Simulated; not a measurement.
# Zr3Cd: candidate structures, part 2 of 4

Which of 2 starting structures gives the lowest energy for Zr3Cd? Each is relaxed alike.

DFT PBE, scalar-relativistic, plane waves, PAW. Earlier steps stand in the parts before.

**4. Full relaxation (candidate A)**

Input file input.yaml:

```yaml
crystal:
  lattice:
    - [0.0, 3.5353333152, 3.5353333152]
    - [3.5353333152, 0.0, 3.5353333152]
    - [3.5353333152, 3.5353333152, 0.0]
  atoms:
    - { symbol: Zr, position: [0.5, 0.5, 0.5] }
    - { symbol: Zr, position: [0.25, 0.25, 0.25] }
    - { symbol: Zr, position: [0.75, 0.75, 0.75] }
    - { symbol: Cd, position: [0.0, 0.0, 0.0] }
basis:
  ecutwfc: 420
kpoints:
  mp_grid: { grid: [12, 12, 12] }
hamiltonian:
  xc: pbe
scf:
  occupations: { method: gaussian, width: 0.1 }
output:
  forces: true
  stress: true
  eigenvalues: true
relax:
  adjacent_minimum: "off"
  f_tol: 0.01
  max_steps: 80
  cell: { stress_tol: 0.05 }
```

Launch:

```sh
dft run input.yaml --threads 1 --pin off --max-ram 2560MiB --backend cpu --events-out ev --progress --plain --runs-dir out
```

What it wrote:

```text
Warning: RAYON_NUM_THREADS=1 ignored (pool sized by the plan → 1); use --threads N
Engine: dft, x86_64-unknown-linux-gnu
Pseudopotentials: kind: paw
Pseudopotential: Zr, paw, valence charge 12, recommended cutoff 420 eV (normal), Zr.paw
Pseudopotential: Cd, paw, valence charge 20, recommended cutoff 420 eV (normal), Cd.paw
Functional definition: PBE
  parameter kappa = 0.804
  parameter beta = 0.06672455060314922
  exchange = pbe_x(kappa = kappa, mu = beta*pi^2/3)
  correlation = pbe_c(beta = beta)
Crystal: 4 atoms, lattice volume = 88.373 Å³
Basis set: ecut = 420 eV, 1759 PW (Γ), exchange–correlation on 72×72×72 points (8 copies of the dense FFT grid, shifted against one another)
Bands: 34, of which v1, the nominal top of the filled ones, is band 28 counted from 1 (27 counted from 0)
Symmetry: 48 space group operations
Space group: Fm-3m (ITA 225), of the structure as read, at distance tolerance 4.5e-5 Å
k-points: 72 of 1728
Non-local potential: Zr, projectors of the file, l = 0: 3, l = 1: 2, l = 2: 2, l = 3: 2
Non-local potential: Cd, projectors of the file, l = 0: 3, l = 1: 2, l = 2: 2, l = 3: 1
PAW form: soft (Blöchl's): semilocal exchange-correlation on the pseudo side does not see the compensation charge
PAW one-centre angular grid: Zr, 590 points (default); XC on 64 Gauss nodes
PAW one-centre angular grid: Cd, 590 points (default); XC on 64 Gauss nodes
Initial density: superposition of atomic densities (neutral atoms: chi_scale 0, normalization atom), corrected by the library's trained network
Initial wavefunctions: pseudopotential atomic-orbital guess
Functional: x = pbe(κ = 0.804, μ = 0.2195149727645171), c = pbe(β = 0.06672455060314922)
SCF iter   1: F=—  HF=-20805.779225 eV  |F-HF|=—  |Δ(HF+E_count)|=         —  Δρ=4.21e-3  dr2=2.02e-2  ethr=1.77e-3  ⟨swp⟩=4.4  Hψ=7935  notcnv=0
preconditioner: auto → Kerker (q_TF=auto, 2.529 Å⁻¹)  [metal: Δε(μ)=0.011 eV  Ē_g=6.083 eV  σ=0.100 eV  W_gap=0.06  n_scr=26 (ndim 8)  ℏωp=19.4 eV  f_vac=0.000  D(μ)=4.83/eV (n_scr^D=58)]
SCF iter   2: F=—  HF=-20805.779370 eV  |F-HF|=—  |Δ(HF+E_count)|=   1.46e-4  Δρ=2.47e-3  dr2=5.99e-3  ethr=3.61e-5  ⟨swp⟩=1.3  Hψ=3047  notcnv=0
SCF iter   3: F=—  HF=-20805.779059 eV  |F-HF|=—  |Δ(HF+E_count)|=   3.11e-4  Δρ=4.86e-4  dr2=2.40e-4  ethr=1.07e-5  ⟨swp⟩=2.0  Hψ=2921  notcnv=0
SCF iter   4: F=—  HF=-20805.779046 eV  |F-HF|=—  |Δ(HF+E_count)|=   1.33e-5  Δρ=1.17e-4  dr2=1.26e-5  ethr=4.28e-7  ⟨swp⟩=2.0  Hψ=2918  notcnv=0
SCF iter   5: F=—  HF=-20805.779033 eV  |F-HF|=—  |Δ(HF+E_count)|=   1.28e-5  Δρ=3.31e-5  dr2=8.63e-7  ethr=2.25e-8  ⟨swp⟩=2.1  Hψ=4071  notcnv=0
SCF iter   6: F=-20805.779033 eV  HF=-20805.779033 eV  |F-HF|=3.24e-8  |Δ(HF+E_count)|=   2.84e-8  Δρ=1.09e-5  dr2=6.11e-8  ethr=1.79e-10  ⟨swp⟩=6.4  Hψ=9991  notcnv=0
SCF 1 converged in 6 iterations: F = -20805.779033 eV  dr2 = 6.11e-8
relax step   1: F+E_penalty+E_count = -20805.77903261 eV  Δ(F+E_penalty+E_count) = +0.000e0 eV  max|allowed force component| = 2.660e-17 eV/Å  Δτ_max = 0.0000 Å  P = -0.058 GPa  Ω = 88.373 Å³  (6 SCF iters, dr2 threshold 1.00e-7 eV, accepted)
Crystal: 4 atoms, lattice volume = 88.250 Å³
Initial density: handed on by an earlier stage of this run
Initial wavefunctions: those handed on with the density
iter 1 solved again at ethr=6.85e-8 eV; its pass at ethr=3.10e-3 eV (dr2=3.83e-5 eV) is discarded
SCF iter   1: F=—  HF=-20805.779076 eV  |F-HF|=—  |Δ(HF+E_count)|=         —  Δρ=1.53e-4  dr2=4.84e-5  ethr=6.85e-8  ⟨swp⟩=2.1  Hψ=11360  notcnv=0
preconditioner: auto → Kerker (q_TF=auto, 2.529 Å⁻¹)  [metal: Δε(μ)=0.013 eV  Ē_g=6.055 eV  σ=0.100 eV  W_gap=0.08  n_scr=26 (ndim 8)  ℏωp=19.4 eV  f_vac=0.000  D(μ)=4.77/eV (n_scr^D=58)]
SCF iter   2: F=—  HF=-20805.779079 eV  |F-HF|=—  |Δ(HF+E_count)|=   3.72e-6  Δρ=6.60e-5  dr2=1.26e-5  ethr=6.85e-8  ⟨swp⟩=2.0  Hψ=2919  notcnv=0
SCF iter   3: F=—  HF=-20805.779061 eV  |F-HF|=—  |Δ(HF+E_count)|=   1.86e-5  Δρ=1.86e-5  dr2=8.53e-7  ethr=2.26e-8  ⟨swp⟩=2.0  Hψ=2930  notcnv=0
SCF iter   4: F=—  HF=-20805.779051 eV  |F-HF|=—  |Δ(HF+E_count)|=   9.24e-6  Δρ=6.77e-6  dr2=3.38e-8  ethr=1.52e-9  ⟨swp⟩=2.0  Hψ=3284  notcnv=0
iter 5 did not close the SCF: its close was put off for the readings that it lacked (scf_convergence_deferred on its scf_iter line)
SCF iter   5: F=-20805.779051 eV  HF=-20805.779051 eV  |F-HF|=2.84e-10  |Δ(HF+E_count)|=   7.42e-9  Δρ=1.10e-6  dr2=9.98e-10  ethr=6.03e-11  ⟨swp⟩=2.0  Hψ=4393  notcnv=0
SCF iter   6: F=-20805.779051 eV  HF=-20805.779051 eV  |F-HF|=1.09e-11  |Δ(HF+E_count)|=  2.55e-11  Δρ=2.32e-7  dr2=4.13e-11  ethr=1.78e-12  ⟨swp⟩=2.0  Hψ=7377  notcnv=0
SCF 2 converged in 6 iterations: F = -20805.779051 eV  dr2 = 4.13e-11
relax step   2: F+E_penalty+E_count = -20805.77905136 eV  Δ(F+E_penalty+E_count) = -1.875e-5 eV  max|allowed force component| = 2.660e-17 eV/Å  Δτ_max = 0.0000 Å  P = +0.068 GPa  Ω = 88.250 Å³  energy of the carried Pulay correction = +2.246e-5 eV  (6 SCF iters, dr2 threshold 8.49e-9 eV, rejected (line search))
Crystal: 4 atoms, lattice volume = 88.317 Å³
iter 1 solved again at ethr=1.97e-8 eV; its pass at ethr=3.10e-3 eV (dr2=1.10e-5 eV) is discarded
SCF iter   1: F=—  HF=-20805.779058 eV  |F-HF|=—  |Δ(HF+E_count)|=         —  Δρ=7.93e-5  dr2=1.38e-5  ethr=1.97e-8  ⟨swp⟩=2.1  Hψ=11368  notcnv=0
preconditioner: auto → Kerker (q_TF=auto, 2.529 Å⁻¹)  [metal: Δε(μ)=0.013 eV  Ē_g=6.059 eV  σ=0.100 eV  W_gap=0.07  n_scr=26 (ndim 8)  ℏωp=19.4 eV  f_vac=0.000  D(μ)=4.78/eV (n_scr^D=58)]
SCF iter   2: F=—  HF=-20805.779061 eV  |F-HF|=—  |Δ(HF+E_count)|=   2.51e-6  Δρ=3.58e-5  dr2=3.76e-6  ethr=1.97e-8  ⟨swp⟩=2.0  Hψ=2881  notcnv=0
SCF iter   3: F=—  HF=-20805.779053 eV  |F-HF|=—  |Δ(HF+E_count)|=   7.34e-6  Δρ=9.69e-6  dr2=2.35e-7  ethr=6.71e-9  ⟨swp⟩=2.0  Hψ=2932  notcnv=0
SCF iter   4: F=—  HF=-20805.779053 eV  |F-HF|=—  |Δ(HF+E_count)|=   6.70e-8  Δρ=3.64e-6  dr2=9.59e-9  ethr=4.19e-10  ⟨swp⟩=2.0  Hψ=3286  notcnv=0
SCF iter   5: F=—  HF=-20805.779053 eV  |F-HF|=—  |Δ(HF+E_count)|=   2.05e-9  Δρ=5.92e-7  dr2=2.88e-10  ethr=1.71e-11  ⟨swp⟩=2.0  Hψ=4411  notcnv=0
SCF iter   6: F=-20805.779053 eV  HF=-20805.779053 eV  |F-HF|=1.09e-11  |Δ(HF+E_count)|=  7.28e-12  Δρ=1.25e-7  dr2=1.20e-11  ethr=1.00e-12  ⟨swp⟩=4.0  Hψ=7653  notcnv=0
SCF 3 converged in 6 iterations: F = -20805.779053 eV  dr2 = 1.20e-11
relax step   3: F+E_penalty+E_count = -20805.77905333 eV  Δ(F+E_penalty+E_count) = -2.071e-5 eV  max|allowed force component| = 6.592e-17 eV/Å  Δτ_max = 0.0000 Å  P = -0.000 GPa  Ω = 88.317 Å³  energy of the carried Pulay correction = +1.035e-5 eV  (6 SCF iters, accepted)
Initial wavefunctions: pseudopotential atomic-orbital guess (no wavefunctions were taken with the density)
iter 1 solved again at ethr=1.04e-7 eV; its pass at ethr=3.10e-3 eV (dr2=5.80e-5 eV) is discarded
SCF iter   1: F=—  HF=-20805.779038 eV  |F-HF|=—  |Δ(HF+E_count)|=         —  Δρ=1.44e-6  dr2=4.14e-10  ethr=1.04e-7  ⟨swp⟩=3.0  Hψ=13634  notcnv=0
eigensolver tolerance schedule: the retry pair's looser diagonalisation over-reported the residual by 140133.45 of it (diagonalisation noise at an unbounded share of the residual, at the tolerance the schedule requests for it); recorded, not acted on — ethr = c·dr2/N_el stays at c = 1.0e-1
preconditioner: auto → Kerker (q_TF=auto, 2.529 Å⁻¹)  [metal: Δε(μ)=0.013 eV  Ē_g=6.057 eV  σ=0.100 eV  W_gap=0.07  n_scr=26 (ndim 8)  ℏωp=19.4 eV  f_vac=0.000  D(μ)=4.78/eV (n_scr^D=58)]
SCF iter   2: F=—  HF=-20805.779040 eV  |F-HF|=—  |Δ(HF+E_count)|=   2.32e-6  Δρ=7.33e-7  dr2=9.28e-11  ethr=1.00e-12  ⟨swp⟩=3.1  Hψ=6432  notcnv=0
iter 3 did not close the SCF: its close was put off for the readings that it lacked (scf_convergence_deferred on its scf_iter line)
SCF iter   3: F=-20805.779040 eV  HF=-20805.779040 eV  |F-HF|=7.28e-12  |Δ(HF+E_count)|=  4.37e-11  Δρ=3.27e-7  dr2=2.20e-11  ethr=1.00e-12  ⟨swp⟩=1.0  Hψ=2448  notcnv=0
iter 4 did not close the SCF: its close was put off for the readings that it lacked (scf_convergence_deferred on its scf_iter line)
SCF iter   4: F=-20805.779040 eV  HF=-20805.779040 eV  |F-HF|=3.64e-12  |Δ(HF+E_count)|=  7.28e-12  Δρ=4.11e-8  dr2=5.73e-13  ethr=1.00e-12  ⟨swp⟩=1.0  Hψ=2448  notcnv=0
iter 5 did not close the SCF: its close was put off for the readings that it lacked (scf_convergence_deferred on its scf_iter line)
SCF iter   5: F=-20805.779040 eV  HF=-20805.779040 eV  |F-HF|=0.00e0  |Δ(HF+E_count)|=    0.00e0  Δρ=7.19e-9  dr2=4.71e-14  ethr=1.00e-12  ⟨swp⟩=1.0  Hψ=2448  notcnv=0
iter 6 did not close the SCF: its close was put off for the readings that it lacked (scf_convergence_deferred on its scf_iter line)
SCF iter   6: F=-20805.779040 eV  HF=-20805.779040 eV  |F-HF|=0.00e0  |Δ(HF+E_count)|=    0.00e0  Δρ=2.20e-9  dr2=2.76e-15  ethr=1.00e-12  ⟨swp⟩=1.0  Hψ=2448  notcnv=0
SCF iter   7: F=-20805.779040 eV  HF=-20805.779040 eV  |F-HF|=0.00e0  |Δ(HF+E_count)|=    0.00e0  Δρ=5.27e-10  dr2=1.65e-16  ethr=1.00e-12  ⟨swp⟩=1.1  Hψ=5199  notcnv=0
SCF 4 converged in 7 iterations: F = -20805.779040 eV  dr2 = 1.65e-16
relax step   4: F+E_penalty+E_count = -20805.77904045 eV  Δ(F+E_penalty+E_count) = +1.288e-5 eV  max|allowed force component| = 6.592e-17 eV/Å  Δτ_max = 0.0000 Å  P = -0.000 GPa  Ω = 88.317 Å³  stress off target by 9.73e-5 GPa  SCF on the basis re-selected at this cell (its energy is not comparable with the rows above)  (7 SCF iters)
basis re-selected at this cell: Δ(F+E_penalty+E_count) = +1.288e-5 eV, ΔP = +0.000 GPa vs the last step (what re-selecting the basis moved, of the pressure what is left beyond the Pulay correction that the steps carried, after the strain that the cell walked since its last selection, with what the two solves' SCF thresholds leave and, on support functions, any second-order correction that the steps lacked; it is no measure of the basis error at this ecutwfc). This SCF's stress stands 9.73e-5 GPa from its target on what of the cell is left free (relax.cell.stress_tol is 5.00e-2 GPa) and its largest allowed force component is 6.59e-17 eV/Å (relax.f_tol is 1.00e-2 eV/Å): within both
SCF converged after 7 iterations
Free energy (F): -20805.779040 eV
Harris-Foulkes:  -20805.779040 eV  (|F-HF|=0.00e0)
Internal energy: -20805.755125 eV  (E = F + TS)
E sigma→0 (E₀):  -20805.767083 eV
Entropy (-TS):   -0.023915 eV (-5.979 meV/atom)
Fermi energy:    14.490084 eV
--- Per-component energies (eV) ---
  E_band       = -652.896552
  E_kinetic    = 1503.751608
  E_local      = -5114.254994  (includes V_loc(G=0)·N_el)
  E_nonlocal   = 274.151430
  E_hartree    = 2128.107740
  E_xc         = -662.552870
  E_vxc        = -795.731027  (∫ρ·V_xc dr)
  E_paw        = -12942.917782  (= ΣΔE_a)
  E_vpaw       = -777.029136  (= ΣTr[D̂ρ^β])
  E_aug_tail   = 0.000088  (compensation charges beyond the density's cutoff)
  E_ewald      = -5992.040344
  E_smearing   = -0.023915  (= −TS)
  E_closure    = 0.000000  (closes the sum)
  Σ components = -20805.779040   (vs F -20805.779040, Δ=0.00e0)
--- Forces (eV/Å), atoms counted from 1 ---
  atom   1  Zr     0.00000000    -0.00000000    -0.00000000
  atom   2  Zr    -0.00000000     0.00000000     0.00000000
  atom   3  Zr     0.00000000    -0.00000000    -0.00000000
  atom   4  Cd     0.00000000    -0.00000000     0.00000000
  max |Σ_I F_I| component: 1.85e-17 eV/Å
--- Stress (GPa, compression-positive) ---
       -0.000097      -0.000000       0.000000
       -0.000000      -0.000097      -0.000000
        0.000000      -0.000000      -0.000097
  P = ⅓ Tr σ = -0.0001 GPa (-0.001 kbar)
--- Band table (eV; the first three rows and the last of 72) ---
  k-point 0: bands = ["-87.9917", "-49.0251", "-49.0251", "-49.0251", "-34.1827", "-34.1142", "-33.6743", "-12.2880", "-12.2880", "-12.2880", "-12.2738", "-12.2738", "-12.2738", "-11.6528", "-11.6528", "-11.6528", "6.0759", "6.0759", "6.0806", "6.0806", "6.0806", "7.9472", "12.9513", "12.9513", "13.0417", "13.0417", "13.0417", "14.6967", "14.6967", "14.6967", "18.0094", "18.0094", "18.0094", "18.2996"]
  k-point 1: bands = ["-87.9917", "-49.0251", "-49.0251", "-49.0251", "-34.1807", "-34.1149", "-33.6756", "-12.3301", "-12.3083", "-12.3083", "-12.2558", "-12.2558", "-12.2262", "-11.6591", "-11.6504", "-11.6504", "6.0766", "6.0800", "6.0800", "6.0806", "6.0806", "8.0306", "12.7954", "12.7954", "12.9349", "13.2710", "13.2710", "14.6710", "14.6710", "14.6733", "17.6502", "17.8231", "17.8231", "18.4305"]
  k-point 2: bands = ["-87.9917", "-49.0251", "-49.0251", "-49.0251", "-34.1753", "-34.1171", "-33.6791", "-12.3633", "-12.3341", "-12.3341", "-12.2362", "-12.2362", "-12.1807", "-11.6733", "-11.6438", "-11.6438", "6.0654", "6.0785", "6.0785", "6.0931", "6.0931", "8.2740", "12.6782", "12.6891", "12.6891", "13.5780", "13.5780", "14.5397", "14.6124", "14.6124", "16.9860", "17.4085", "17.4085", "18.3560"]
  k-point 71: bands = ["-87.9917", "-49.0251", "-49.0251", "-49.0251", "-34.1355", "-34.1355", "-33.7017", "-12.5337", "-12.3498", "-12.3498", "-12.3161", "-12.0893", "-12.0887", "-11.6640", "-11.6640", "-11.5900", "6.0297", "6.0297", "6.0752", "6.1043", "6.1544", "10.1274", "12.0103", "12.0103", "13.0238", "13.7455", "14.2611", "14.2611", "14.4027", "15.4083", "15.4083", "15.9833", "16.9719", "17.4467"]
--- Relaxed structure (3 steps of the walk, 2 accepted, 1 SCFs on fresh bases) ---
  F+E_penalty+E_count = -20805.77904045 eV   max|allowed force component| = 6.592e-17 eV/Å   (the final SCF, on the basis selected at the relaxed cell)
  cell:  # Å, volume = 88.3167 Å³
    - [8.916901057567282e-35, 3.534578349015727, 3.534578349015727]
    - [3.534578349015727, 6.369215041119491e-36, 3.534578349015727]
    - [3.534578349015727, 3.534578349015727, -5.732293537007539e-35]
  atoms:
    - { symbol: Zr, position: [0.49999999999999994, 0.49999999999999994, 0.49999999999999994] }
    - { symbol: Zr, position: [0.24999999999999997, 0.24999999999999997, 0.24999999999999997] }
    - { symbol: Zr, position: [0.75, 0.75, 0.75] }
    - { symbol: Cd, position: [1.15532275842175e-35, -1.4922549519752917e-35, -1.2457624524808586e-35] }
```

Wall time 36 s (1 thread of Intel Xeon Platinum 8488C (Sapphire Rapids), shared host); peak memory 0.53 GiB.

The steps of the relaxation:

```
step  E - E(step 1) (eV/cell)  largest force component (eV/Å)  pressure (GPa)  volume (Å³)
   1                   0.0000                          0.0000           -0.06        88.37
   2                   0.0000                          0.0000            0.07        88.25
   3                   0.0000                          0.0000            0.00        88.32
   4                   0.0000                          0.0000            0.00        88.32
```

Step 1 is the start. Step 4 repeats the geometry before it on a plane-wave basis chosen anew for that cell, so its energy need not be comparable with the rows above. Step 2 was tried and not accepted.

Lengths and angles in the start's conventional setting:

|  | before | after | change |
| --- | --- | --- | --- |
| a (Å) | 7.071 | 7.069 | 0.0 % |
| b (Å) | 7.071 | 7.069 | 0.0 % |
| c (Å) | 7.071 | 7.069 | 0.0 % |
| volume (Å³/atom) | 22.09 | 22.08 | -0.1 % |
| shortest distance (Å) | 3.062 | 3.061 | 0.0 % |
| space group (0.01 Å) | Fm-3m | Fm-3m | same |

The run keeps the 48 symmetry operations of the start, so it could not have lowered the symmetry.

**5. Variant: mp_grid.shift [0.5, 0.5, 0.5], xc rpbe, ecutwfc left out**

Input file input.yaml:

```yaml
crystal:
  lattice:
    - [0.0, 3.534578349, 3.534578349]
    - [3.534578349, 0.0, 3.534578349]
    - [3.534578349, 3.534578349, 0.0]
  atoms:
    - { symbol: Zr, position: [0.5, 0.5, 0.5] }
    - { symbol: Zr, position: [0.25, 0.25, 0.25] }
    - { symbol: Zr, position: [0.75, 0.75, 0.75] }
    - { symbol: Cd, position: [0.0, 0.0, 0.0] }
kpoints:
  mp_grid: { grid: [12, 12, 12], shift: [0.5, 0.5, 0.5] }
hamiltonian:
  xc: rpbe
scf:
  occupations: { method: gaussian, width: 0.1 }
output:
  forces: true
  eigenvalues: true
  stress: true
```

Launch:

```sh
dft run input.yaml --threads 1 --pin off --max-ram 2560MiB --backend cpu --events-out ev --progress --plain --runs-dir out
```

What it wrote (excerpt; [...] marks lines left out):

```text
Warning: crystal.symmetry: narrowed to the stabiliser of the k-point mesh — unitary ops 48 → 12; excluded 36 operations that carry a point of the 12×12×12 mesh (shift [0.5, 0.5, 0.5]) off the mesh (the run samples exactly the mesh kpoints.mp_grid names, as under crystal.symmetry.detect: [...]
Warning: RAYON_NUM_THREADS=1 ignored (pool sized by the plan → 1); use --threads N
[...]
Pseudopotentials: kind: paw
Pseudopotential: Zr, paw, valence charge 12, recommended cutoff 420 eV (normal), Zr.paw
Pseudopotential: Cd, paw, valence charge 20, recommended cutoff 420 eV (normal), Cd.paw
[...]
Free energy (F): -20834.387368 eV
[...]
E sigma→0 (E₀):  -20834.374728 eV
Entropy (-TS):   -0.025280 eV (-6.320 meV/atom)
Fermi energy:    14.583413 eV
[...]
--- Forces (eV/Å), atoms counted from 1 ---
  atom   1  Zr     0.00000000     0.00000000     0.00000000
  atom   2  Zr    -0.00332377    -0.00332377    -0.00332377
  atom   3  Zr     0.00332377     0.00332377     0.00332377
  atom   4  Cd     0.00000000     0.00000000    -0.00000000
[...]
--- Stress (GPa, compression-positive) ---
        2.435604       0.004958       0.004958
        0.004958       2.435604       0.004958
        0.004958       0.004958       2.435604
  P = ⅓ Tr σ = 2.4356 GPa (24.356 kbar)
--- Band table (eV; the first three rows and the last of 182) ---
[...]
```

Wall time 18 s (1 thread of Intel Xeon Platinum 8488C (Sapphire Rapids), shared host); peak memory 0.68 GiB.

```
    run     ending   energy change  pressure (GPa)  gap (eV)  force (eV/Å)  cycles  time
 step 4  converged               -             0.0      0.00          0.00       -  36 s
variant  converged  not comparable             2.4      0.00          0.01       6  18 s
```

Total energies don't compare across a change of functional; the pressure goes from 0.0 to 2.4 GPa. The k-point mesh changed too.

**6. Candidate B: Ni3Sn (D0_19) type (P6_3/mmc, No. 194)**

It takes space group P6_3/mmc (No. 194, hexagonal). The conventional cell has a = 6.354 Å, b = 6.354 Å, c = 5.100 Å, α = 90.00°, β = 90.00°, γ = 120.00°. Zr (site symmetry mm2) has 4 Cd at 3.14 to 3.18 Å and 8 Zr at 3.14 to 3.18 Å as nearest neighbours. Cd (site symmetry -6m2) is surrounded by 12 Zr at 3.14 to 3.18 Å.

```cif
data_structure
_symmetry_space_group_name_H-M 'P6_3/mmc'
_symmetry_Int_Tables_number 194
_cell_length_a 6.3538
_cell_length_b 6.3538
_cell_length_c 5.0999
_cell_angle_alpha 90.000
_cell_angle_beta 90.000
_cell_angle_gamma 120.000
_cell_volume 178.30
loop_
_atom_site_label
_atom_site_type_symbol
_atom_site_symmetry_multiplicity
_atom_site_Wyckoff_symbol
_atom_site_fract_x
_atom_site_fract_y
_atom_site_fract_z
_atom_site_occupancy
Zr1 Zr 6 h 0.83300 0.66600 0.25000 1
Cd1 Cd 2 c 0.33333 0.66667 0.25000 1
```

**7. Probe: one point at the start (candidate B)**

Input file input.yaml:

```yaml
crystal:
  lattice:
    - [6.353781793, 0.0, 0.0]
    - [-3.1768908965, 5.5025364428, 0.0]
    - [0.0, 0.0, 5.0998902286]
  atoms:
    - { symbol: Zr, position: [0.833, 0.666, 0.25] }
    - { symbol: Zr, position: [0.167, 0.833, 0.75] }
    - { symbol: Zr, position: [0.334, 0.167, 0.25] }
    - { symbol: Zr, position: [0.167, 0.334, 0.75] }
    - { symbol: Zr, position: [0.833, 0.167, 0.25] }
    - { symbol: Zr, position: [0.666, 0.833, 0.75] }
    - { symbol: Cd, position: [0.3333333333, 0.6666666667, 0.25] }
    - { symbol: Cd, position: [0.6666666667, 0.3333333333, 0.75] }
basis:
  ecutwfc: 420
kpoints:
  mp_grid: { grid: [3, 3, 4] }
hamiltonian:
  xc: pbe
scf:
  occupations: { method: gaussian, width: 0.1 }
  lower_state_search: "off"
output:
  forces: true
  stress: true
  eigenvalues: true
```

Launch:

```sh
dft run input.yaml --threads 1 --pin off --max-ram 2560MiB --backend cpu --events-out ev --progress --plain --runs-dir out
```

What it wrote (excerpt; [...] marks lines left out):

```text
[...]
SCF converged after 7 iterations
Free energy (F): -41612.194980 eV
[...]
E sigma→0 (E₀):  -41612.155390 eV
Entropy (-TS):   -0.079182 eV (-9.898 meV/atom)
Fermi energy:    14.261113 eV
[...]
--- Forces (eV/Å), atoms counted from 1 ---
  atom   1  Zr    -0.00000000    -0.05901019     0.00000000
  atom   2  Zr     0.05110432    -0.02950509     0.00000000
  atom   3  Zr     0.05110432     0.02950509    -0.00000000
[...]
  atom   5  Zr    -0.05110432     0.02950509     0.00000000
  atom   6  Zr    -0.05110432    -0.02950509     0.00000000
  atom   7  Cd     0.00000000    -0.00000000     0.00000000
  atom   8  Cd    -0.00000000     0.00000000    -0.00000000
[...]
--- Stress (GPa, compression-positive) ---
       -0.462517      -0.000000      -0.000000
       -0.000000      -0.462517       0.000000
       -0.000000       0.000000       2.253142
  P = ⅓ Tr σ = 0.4427 GPa (4.427 kbar)
--- Band table (eV; the first three rows and the last of 9) ---
[...]
```

It took 5.4 s on 1 thread of Intel Xeon Platinum 8488C (Sapphire Rapids), shared host; peak memory 0.49 GiB.

From the probe: pressure 0.4 GPa, largest force 0.06 eV/Å, gap on this mesh none (metal). By this gap the next run takes a mesh of 6×6×8.

(Part 2 of 4 ends here.)
